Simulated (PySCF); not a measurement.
# C₂H₃FTe: NMR shieldings, spin-spin couplings, relativistic core levels

Aim: compute the NMR shieldings, spin-spin couplings, relativistic core levels of C₂H₃FTe (`FCC=[Te]`).

Programs: PySCF 2.14.0, with routines of our own; each step states its level. All values are computed. Atoms count from 0.

### 1 The system as given

7 atoms, charge 0, multiplicity 1; geometry from: GFN2-xTB.

### 2 Relaxing the molecule at PBE0-D3(BJ)/def2-SVP

What the job is given:

```
{"job": {"xc": "PBE0", "basis": "def2-SVP", "d3": "d3bj", "grid": 1, "maxiter": 30, "shake": 0.01, "kind": "geom"}, "charge": 0, "multiplicity": 1}
F     -0.628290    -1.433600     0.491890
C     -0.672650    -0.120680     0.022350
C      0.686700     0.402100    -0.142760
Te     2.353060    -0.645320     0.268370
H     -1.245590     0.470070     0.738040
H     -1.212030    -0.120040    -0.934090
H      0.752760     1.418370    -0.493720
```

On the command line:

```console
$ OMP_NUM_THREADS=1 python heavy_run.py task.json out
```

This one command runs all jobs of the session in turn.

The program printed:

```text
step   0  E = -445.50592606  max force = 0.037527
step   1  E = -445.50826129  max force = 0.009799
step   2  E = -445.50923545  max force = 0.005160
step   3  E = -445.50945555  max force = 0.003857
step   4  E = -445.50974218  max force = 0.000811
step   5  E = -445.50977159  max force = 0.000476
step   6  E = -445.50981401  max force = 0.000355
step   7  E = -445.50982242  max force = 0.000341
optimisation converged
```

Run time: 19 s. Hardware: 1 thread of Arm Neoverse V2, shared host; peak memory 0.36 GiB.

The steps of the relaxation:

| step | energy from step 0 (eV) | largest force component (eV/Å) |
| --- | --- | --- |
| 0 | 0.0000 | 1.9297 |
| 1 | -0.0635 | 0.5039 |
| 2 | -0.0901 | 0.2653 |
| 3 | -0.0960 | 0.1983 |
| 4 | -0.1038 | 0.0417 |
| 5 | -0.1046 | 0.0245 |
| 6 | -0.1058 | 0.0183 |
| 7 | -0.1060 | 0.0175 |

Close pairs (by a distance rule), those that changed most:

```csv
bond,before (Å),after (Å),change (Å)
C2–Te3,2.011,1.961,-0.049
F0–C1,1.395,1.355,-0.040
C2–H6,1.077,1.099,+0.021
C1–H4,1.091,1.110,+0.019
C1–C2,1.466,1.479,+0.014
C1–H5,1.098,1.110,+0.012
```

The next job starts from the end point, and lists it.

```
                         at the end point                 value
  point group (found at 0.08 Å tolerance)                    Cs
rotational constants (GHz, main isotopes)  13.624, 1.862, 1.655
                        dipole moment (D)                  2.45
```

### 3 NMR shieldings: PBE0/pcJ-1 Te:dyall-v2z, spin–orbit

What the job is given:

```
{"job": {"kind": "hnmr", "xc": "PBE0", "basis": {"default": "pcJ-1", "Te": "dyall-v2z"}, "rel": "so"}, "charge": 0, "multiplicity": 1}
F     -0.874732    -1.412981     0.281890
C     -0.667059    -0.082265     0.132193
C      0.732442     0.285609    -0.174766
Te     2.254279    -0.934140    -0.383708
H     -0.976256     0.443680     1.059471
H     -1.322017     0.302945    -0.676961
H      0.887072     1.367433    -0.288156
```

Level: PBE0/pcJ-1 Te:dyall-v2z GIAO NMR shielding, X2C with spin-orbit coupling, screened-nuclear two-electron part, Gaussian nuclei, gas phase.

The program printed:

```text
spin-free SCF
coarse grid: 31104 points
cycle   1  E = -6971.1574394388  dE =  9.359e-02  |g| = 5.137e-01  |ddm| = 2.437e+00
cycle   2  E = -6971.0314885176  dE =  1.260e-01  |g| = 8.985e-01  |ddm| = 1.231e+00
cycle   3  E = -6971.1911462583  dE = -1.597e-01  |g| = 2.079e-01  |ddm| = 9.599e-01
cycle   4  E = -6971.2005584931  dE = -9.412e-03  |g| = 1.066e-01  |ddm| = 2.908e-01
cycle   5  E = -6971.2036871122  dE = -3.129e-03  |g| = 1.077e-02  |ddm| = 1.200e-01
cycle   6  E = -6971.2037177254  dE = -3.061e-05  |g| = 4.267e-03  |ddm| = 1.879e-02
cycle   7  E = -6971.2037190284  dE = -1.303e-06  |g| = 9.990e-04  |ddm| = 2.832e-03
final grid: 64184 points
cycle   8  E = -6971.2043622449  dE = -1.511e-06  |g| = 3.701e-03  |ddm| = 4.293e-03
cycle   9  E = -6971.2043494012  dE =  1.284e-05  |g| = 7.052e-03  |ddm| = 1.009e-02
cycle  10  E = -6971.2043638807  dE = -1.448e-05  |g| = 1.262e-03  |ddm| = 8.524e-03
cycle  11  E = -6971.2043643375  dE = -4.568e-07  |g| = 1.060e-04  |ddm| = 1.152e-03
cycle  12  E = -6971.2043643401  dE = -2.614e-09  |g| = 2.297e-05  |ddm| = 1.045e-04
converged SCF energy = -6971.2043643401
two-component SCF
cycle   1  E = -6970.3762498340  dE = -6.970e+03  |FDS-SDF| = 1.134e+02
cycle   2  E = -6972.2910695726  dE = -1.915e+00  |FDS-SDF| = 3.738e-01
cycle   3  E = -6972.2922265618  dE = -1.157e-03  |FDS-SDF| = 1.612e-02
cycle   4  E = -6972.2925054246  dE = -2.789e-04  |FDS-SDF| = 9.924e-03
cycle   5  E = -6972.2926016632  dE = -9.624e-05  |FDS-SDF| = 6.205e-03
cycle   6  E = -6972.2926932183  dE = -9.156e-05  |FDS-SDF| = 4.833e-03
cycle   7  E = -6972.2927559704  dE = -6.275e-05  |FDS-SDF| = 2.544e-03
cycle   8  E = -6972.2927723822  dE = -1.641e-05  |FDS-SDF| = 7.716e-04
cycle   9  E = -6972.2927738842  dE = -1.502e-06  |FDS-SDF| = 3.812e-04
cycle  10  E = -6972.2927739778  dE = -9.352e-08  |FDS-SDF| = 1.322e-04
cycle  11  E = -6972.2927739877  dE = -9.922e-09  |FDS-SDF| = 2.492e-05
converged, E = -6972.2927739877

Field gradients (au) and densities at the nuclei (bohr^-3)
atom        Vxx        Vyy        Vzz        centre      nuclear mean
  0 F     -1.4910    -1.5737     3.0647        449.526        449.507
  1 C     -0.2093    -0.2383     0.4476        125.759        125.757
  2 C     -0.1640    -0.2602     0.4242        126.038        126.036
  3 Te     4.7661     5.6050   -10.3711     224910.187     218099.161
  4 H     -0.1176    -0.1408     0.2584          0.471          0.471
  5 H     -0.1176    -0.1408     0.2584          0.471          0.471
  6 H     -0.1369    -0.1481     0.2850          0.465          0.465
without picture change
  3 Te                         -11.2684                    485645.011

Core orbital energies (eV)
atom   shell        mean    spread
  3 Te 1s       -31664.984   0.000
  3 Te 2s        -4879.747   0.000
  3 Te 3s         -981.194   0.000
  3 Te 4s         -170.846   0.000
  3 Te 5s          -17.646   0.000
  3 Te 2p1/2     -4568.443   0.000
  3 Te 2p3/2     -4294.454   0.034
  3 Te 3p1/2      -853.047   0.000
  3 Te 3p3/2      -801.432   0.095
  3 Te 4p1/2      -126.249   0.000
  3 Te 4p3/2      -116.400   0.253
  3 Te 3d3/2      -576.092   0.093
  3 Te 3d5/2      -565.450   0.122
  3 Te 4d3/2       -44.833   0.328
  3 Te 4d5/2       -43.320   0.421

vertical triplet (scalar unrestricted SCF): 1.072 eV

Shielding tensors (ppm)
atom      isotropic    diamagn.    paramagn.     s11        s22        s33       span
  0 F       386.11      468.56      -82.45     369.17     390.42     398.73      29.56
  1 C        39.34      240.54     -201.20    -190.04     135.06     172.98     363.02
  2 C      -225.00      257.41     -482.42    -472.60    -276.62      74.21     546.81
  3 Te    -1601.63     4968.42    -6570.06  -11420.12    2875.64    3739.58   15159.70
  4 H        34.28       27.37        6.92     -33.59     -30.72     167.16     200.75
  5 H        34.30       27.36        6.94     -33.81     -30.98     167.70     201.51
  6 H       -13.28       29.38      -42.65     -97.65       6.70      51.11     148.76
```

Wall time 2.4 min (1 thread of Arm Neoverse V2, shared host); peak memory 1.2 GiB.

It converged, yet the result is unsound: the reference is near a triplet instability, so Fermi-contact and spin-dipole terms are unreliable.

### 4 Spin-spin couplings: PBE0/pcJ-1 Te:dyall-v2z, spin–orbit

Settings changed since step 3:

```diff
@@ -1,2 +1,2 @@
-{"job": {"kind": "hnmr", "xc": "PBE0", "basis": {"default": "pcJ-1", "Te": "dyall-v2z"}, "rel": "so"}, "charge": 0, "multiplicity": 1}
+{"job": {"kind": "hj", "xc": "PBE0", "basis": {"default": "pcJ-1", "Te": "dyall-v2z"}, "rel": "so", "atoms": [3]}, "charge": 0, "multiplicity": 1}
 F     -0.874732    -1.412981     0.281890
```

Level: PBE0/pcJ-1 Te:dyall-v2z indirect spin-spin coupling, X2C with spin-orbit coupling, screened-nuclear two-electron part, Gaussian nuclei, gas phase.

The program printed:

```text
spin-free SCF
coarse grid: 31104 points
cycle   1  E = -6971.1574394388  dE =  9.359e-02  |g| = 5.137e-01  |ddm| = 2.437e+00
cycle   2  E = -6971.0314885176  dE =  1.260e-01  |g| = 8.985e-01  |ddm| = 1.231e+00
cycle   3  E = -6971.1911462583  dE = -1.597e-01  |g| = 2.079e-01  |ddm| = 9.599e-01
cycle   4  E = -6971.2005584931  dE = -9.412e-03  |g| = 1.066e-01  |ddm| = 2.908e-01
cycle   5  E = -6971.2036871122  dE = -3.129e-03  |g| = 1.077e-02  |ddm| = 1.200e-01
cycle   6  E = -6971.2037177254  dE = -3.061e-05  |g| = 4.267e-03  |ddm| = 1.879e-02
cycle   7  E = -6971.2037190284  dE = -1.303e-06  |g| = 9.990e-04  |ddm| = 2.832e-03
final grid: 64184 points
cycle   8  E = -6971.2043622449  dE = -1.511e-06  |g| = 3.701e-03  |ddm| = 4.293e-03
cycle   9  E = -6971.2043494012  dE =  1.284e-05  |g| = 7.052e-03  |ddm| = 1.009e-02
cycle  10  E = -6971.2043638807  dE = -1.448e-05  |g| = 1.262e-03  |ddm| = 8.524e-03
cycle  11  E = -6971.2043643375  dE = -4.568e-07  |g| = 1.060e-04  |ddm| = 1.152e-03
cycle  12  E = -6971.2043643401  dE = -2.614e-09  |g| = 2.297e-05  |ddm| = 1.045e-04
converged SCF energy = -6971.2043643401
two-component SCF
cycle   1  E = -6970.3762498340  dE = -6.970e+03  |FDS-SDF| = 1.134e+02
cycle   2  E = -6972.2910695726  dE = -1.915e+00  |FDS-SDF| = 3.738e-01
cycle   3  E = -6972.2922265618  dE = -1.157e-03  |FDS-SDF| = 1.612e-02
cycle   4  E = -6972.2925054246  dE = -2.789e-04  |FDS-SDF| = 9.924e-03
cycle   5  E = -6972.2926016632  dE = -9.624e-05  |FDS-SDF| = 6.205e-03
cycle   6  E = -6972.2926932183  dE = -9.156e-05  |FDS-SDF| = 4.833e-03
cycle   7  E = -6972.2927559704  dE = -6.275e-05  |FDS-SDF| = 2.544e-03
cycle   8  E = -6972.2927723822  dE = -1.641e-05  |FDS-SDF| = 7.716e-04
cycle   9  E = -6972.2927738842  dE = -1.502e-06  |FDS-SDF| = 3.812e-04
cycle  10  E = -6972.2927739778  dE = -9.352e-08  |FDS-SDF| = 1.322e-04
cycle  11  E = -6972.2927739877  dE = -9.922e-09  |FDS-SDF| = 2.492e-05
converged, E = -6972.2927739877

Indirect spin-spin couplings
  i        j     bonds      J/Hz   K/1e19 T2/J   anisotropy/Hz
  3 125Te   0  19F    3      106.07      -29.49      -143.3
  3 125Te   1  13C    2      102.30     -106.44       261.7
  3 125Te   2  13C    1      638.20     -664.02       956.0
  3 125Te   4   1H    3     -123.92       32.43       478.5
  3 125Te   5   1H    3     -124.45       32.57       480.5
  3 125Te   6   1H    2      137.62      -36.01       424.5
```

Run time: 1.8 min. Hardware: 1 thread of Arm Neoverse V2, shared host; peak memory 0.88 GiB.

The run ended normally, but its values are not to be used for the molecule: the reference is near a triplet instability, so Fermi-contact and spin-dipole terms are unreliable.

### 5 Relativistic core levels: PBE0/pcJ-1 Te:dyall-v2z, spin–orbit

What the job is given:

```
{"job": {"kind": "hxps", "xc": "PBE0", "basis": {"default": "pcJ-1", "Te": "dyall-v2z"}, "rel": "so", "holes": [[3, "3d"]]}, "charge": 0, "multiplicity": 1}
F     -0.874732    -1.412981     0.281890
C     -0.667059    -0.082265     0.132193
C      0.732442     0.285609    -0.174766
Te     2.254279    -0.934140    -0.383708
H     -0.976256     0.443680     1.059471
H     -1.322017     0.302945    -0.676961
H      0.887072     1.367433    -0.288156
```

Level: PBE0/pcJ-1 Te:dyall-v2z core ionisation, delta-SCF with one localised hole, X2C with spin-orbit coupling, screened-nuclear two-electron part, Gaussian nuclei, gas phase.

The program printed:

```text
spin-free SCF
coarse grid: 31104 points
cycle   1  E = -6971.1574394388  dE =  9.359e-02  |g| = 5.137e-01  |ddm| = 2.437e+00
cycle   2  E = -6971.0314885176  dE =  1.260e-01  |g| = 8.985e-01  |ddm| = 1.231e+00
cycle   3  E = -6971.1911462583  dE = -1.597e-01  |g| = 2.079e-01  |ddm| = 9.599e-01
cycle   4  E = -6971.2005584931  dE = -9.412e-03  |g| = 1.066e-01  |ddm| = 2.908e-01
cycle   5  E = -6971.2036871122  dE = -3.129e-03  |g| = 1.077e-02  |ddm| = 1.200e-01
cycle   6  E = -6971.2037177254  dE = -3.061e-05  |g| = 4.267e-03  |ddm| = 1.879e-02
cycle   7  E = -6971.2037190284  dE = -1.303e-06  |g| = 9.990e-04  |ddm| = 2.832e-03
final grid: 64184 points
cycle   8  E = -6971.2043622449  dE = -1.511e-06  |g| = 3.701e-03  |ddm| = 4.293e-03
cycle   9  E = -6971.2043494012  dE =  1.284e-05  |g| = 7.052e-03  |ddm| = 1.009e-02
cycle  10  E = -6971.2043638807  dE = -1.448e-05  |g| = 1.262e-03  |ddm| = 8.524e-03
cycle  11  E = -6971.2043643375  dE = -4.568e-07  |g| = 1.060e-04  |ddm| = 1.152e-03
cycle  12  E = -6971.2043643401  dE = -2.614e-09  |g| = 2.297e-05  |ddm| = 1.045e-04
converged SCF energy = -6971.2043643401
two-component SCF
cycle   1  E = -6970.3762498340  dE = -6.970e+03  |FDS-SDF| = 1.134e+02
cycle   2  E = -6972.2910695726  dE = -1.915e+00  |FDS-SDF| = 3.738e-01
cycle   3  E = -6972.2922265618  dE = -1.157e-03  |FDS-SDF| = 1.612e-02
cycle   4  E = -6972.2925054246  dE = -2.789e-04  |FDS-SDF| = 9.924e-03
cycle   5  E = -6972.2926016632  dE = -9.624e-05  |FDS-SDF| = 6.205e-03
cycle   6  E = -6972.2926932183  dE = -9.156e-05  |FDS-SDF| = 4.833e-03
cycle   7  E = -6972.2927559704  dE = -6.275e-05  |FDS-SDF| = 2.544e-03
cycle   8  E = -6972.2927723822  dE = -1.641e-05  |FDS-SDF| = 7.716e-04
cycle   9  E = -6972.2927738842  dE = -1.502e-06  |FDS-SDF| = 3.812e-04
cycle  10  E = -6972.2927739778  dE = -9.352e-08  |FDS-SDF| = 1.322e-04
cycle  11  E = -6972.2927739877  dE = -9.922e-09  |FDS-SDF| = 2.492e-05
converged, E = -6972.2927739877

Field gradients (au) and densities at the nuclei (bohr^-3)
atom        Vxx        Vyy        Vzz        centre      nuclear mean
  0 F     -1.4910    -1.5737     3.0647        449.526        449.507
  1 C     -0.2093    -0.2383     0.4476        125.759        125.757
  2 C     -0.1640    -0.2602     0.4242        126.038        126.036
  3 Te     4.7661     5.6050   -10.3711     224910.187     218099.161
  4 H     -0.1176    -0.1408     0.2584          0.471          0.471
  5 H     -0.1176    -0.1408     0.2584          0.471          0.471
  6 H     -0.1369    -0.1481     0.2850          0.465          0.465
without picture change
  3 Te                         -11.2684                    485645.011

Core orbital energies (eV)
atom   shell        mean    spread
  3 Te 1s       -31664.984   0.000
  3 Te 2s        -4879.747   0.000
  3 Te 3s         -981.194   0.000
  3 Te 4s         -170.846   0.000
  3 Te 5s          -17.646   0.000
  3 Te 2p1/2     -4568.443   0.000
  3 Te 2p3/2     -4294.454   0.034
  3 Te 3p1/2      -853.047   0.000
  3 Te 3p3/2      -801.432   0.095
  3 Te 4p1/2      -126.249   0.000
  3 Te 4p3/2      -116.400   0.253
  3 Te 3d3/2      -576.092   0.093
  3 Te 3d5/2      -565.450   0.122
  3 Te 4d3/2       -44.833   0.328
  3 Te 4d5/2       -43.320   0.421

hole in 3d5/2 of atom 3
cycle   1  E = -6950.3887674727  dE = -6.950e+03  |FDS-SDF| = 4.658e+00
cycle   2  E = -6950.5453581184  dE = -1.566e-01  |FDS-SDF| = 3.555e+00
cycle   3  E = -6951.0381345942  dE = -4.928e-01  |FDS-SDF| = 4.085e-01
cycle   4  E = -6951.0576568551  dE = -1.952e-02  |FDS-SDF| = 2.963e-01
cycle   5  E = -6951.0821665278  dE = -2.451e-02  |FDS-SDF| = 3.397e-02
cycle   6  E = -6951.0823697875  dE = -2.033e-04  |FDS-SDF| = 1.106e-02
cycle   7  E = -6951.0824019577  dE = -3.217e-05  |FDS-SDF| = 4.458e-03
cycle   8  E = -6951.0824103631  dE = -8.405e-06  |FDS-SDF| = 1.921e-03
cycle   9  E = -6951.0824126637  dE = -2.301e-06  |FDS-SDF| = 7.388e-04
cycle  10  E = -6951.0824133590  dE = -6.953e-07  |FDS-SDF| = 2.243e-04
cycle  11  E = -6951.0824135099  dE = -1.510e-07  |FDS-SDF| = 9.820e-05
cycle  12  E = -6951.0824135424  dE = -3.245e-08  |FDS-SDF| = 3.459e-05
converged, E = -6951.0824135424

Core binding energies (eV)
atom   line    delta-SCF   -orbital   splitting
  3 Te 3d5/2     577.199     565.45    10.642
```

Run time: 76 s. Hardware: 1 thread of Arm Neoverse V2, shared host; peak memory 1 GiB.

Key values:

```csv
quantity,value
energy from spin-orbit coupling,-1.0884 Eh
```

### 6 NMR shieldings: PBE0/pcJ-1 Te:dyall-v2z, spin-free

What the job is given:

```
{"job": {"kind": "hnmr", "xc": "PBE0", "basis": {"default": "pcJ-1", "Te": "dyall-v2z"}, "rel": "sf"}, "charge": 0, "multiplicity": 1}
F     -0.874732    -1.412981     0.281890
C     -0.667059    -0.082265     0.132193
C      0.732442     0.285609    -0.174766
Te     2.254279    -0.934140    -0.383708
H     -0.976256     0.443680     1.059471
H     -1.322017     0.302945    -0.676961
H      0.887072     1.367433    -0.288156
```

Method: PBE0/pcJ-1 Te:dyall-v2z GIAO NMR shielding, spin-free X2C, Gaussian nuclei, gas phase.

The program printed:

```text
spin-free SCF
coarse grid: 31104 points
cycle   1  E = -6971.1574394388  dE =  9.359e-02  |g| = 5.137e-01  |ddm| = 2.437e+00
cycle   2  E = -6971.0314885176  dE =  1.260e-01  |g| = 8.985e-01  |ddm| = 1.231e+00
cycle   3  E = -6971.1911462583  dE = -1.597e-01  |g| = 2.079e-01  |ddm| = 9.599e-01
cycle   4  E = -6971.2005584931  dE = -9.412e-03  |g| = 1.066e-01  |ddm| = 2.908e-01
cycle   5  E = -6971.2036871122  dE = -3.129e-03  |g| = 1.077e-02  |ddm| = 1.200e-01
cycle   6  E = -6971.2037177254  dE = -3.061e-05  |g| = 4.267e-03  |ddm| = 1.879e-02
cycle   7  E = -6971.2037190284  dE = -1.303e-06  |g| = 9.990e-04  |ddm| = 2.832e-03
final grid: 64184 points
cycle   8  E = -6971.2043622449  dE = -1.511e-06  |g| = 3.701e-03  |ddm| = 4.293e-03
cycle   9  E = -6971.2043494012  dE =  1.284e-05  |g| = 7.052e-03  |ddm| = 1.009e-02
cycle  10  E = -6971.2043638807  dE = -1.448e-05  |g| = 1.262e-03  |ddm| = 8.524e-03
cycle  11  E = -6971.2043643375  dE = -4.568e-07  |g| = 1.060e-04  |ddm| = 1.152e-03
cycle  12  E = -6971.2043643401  dE = -2.614e-09  |g| = 2.297e-05  |ddm| = 1.045e-04
converged SCF energy = -6971.2043643401
check of the scalar solution
cycle   1  E = -6971.2043643401  dE = -6.971e+03  |FDS-SDF| = 2.297e-05
cycle   2  E = -6971.2043643400  dE =  1.482e-10  |FDS-SDF| = 3.236e-05
converged, E = -6971.2043643400

Field gradients (au) and densities at the nuclei (bohr^-3)
atom        Vxx        Vyy        Vzz        centre      nuclear mean
  0 F     -1.4944    -1.5748     3.0692        449.529        449.509
  1 C     -0.2089    -0.2373     0.4462        125.760        125.758
  2 C     -0.1772    -0.2703     0.4476        126.046        126.044
  3 Te     4.7901     5.9908   -10.7809     224747.293     217936.147
  4 H     -0.1176    -0.1407     0.2583          0.471          0.471
  5 H     -0.1176    -0.1407     0.2583          0.470          0.470
  6 H     -0.1374    -0.1471     0.2845          0.465          0.465
without picture change
  3 Te                         -11.7020                    485662.622

Core orbital energies (eV)
atom   shell        mean    spread
  3 Te 1s       -31666.633   0.000
  3 Te 2s        -4880.119   0.000
  3 Te 3s         -981.301   0.000
  3 Te 4s         -170.875   0.000
  3 Te 5s          -17.657   0.000
  3 Te 2p        -4382.198   0.054
  3 Te 3p         -818.017   0.155
  3 Te 4p         -119.564   0.382
  3 Te 3d         -569.752   0.141
  3 Te 4d          -43.933   0.503

Shielding tensors (ppm)
atom      isotropic    diamagn.    paramagn.     s11        s22        s33       span
  0 F       391.60      471.75      -80.16     373.69     399.75     401.34      27.65
  1 C        80.20      241.50     -161.29      51.63      75.60     113.39      61.76
  2 C      -136.43      258.20     -394.63    -405.09    -148.04     143.84     548.93
  3 Te    -2161.41     5417.03    -7578.45   -9958.17    -267.02    3740.95   13699.13
  4 H        25.06       27.42       -2.36      21.42      24.32      29.44       8.02
  5 H        25.06       27.41       -2.35      21.44      24.33      29.42       7.97
  6 H        18.01       29.38      -11.37       6.12      19.65      28.26      22.14
```

It took 32 s on 1 thread of Arm Neoverse V2, shared host; peak memory 1.1 GiB.

(Part 1 of 2 ends here.)
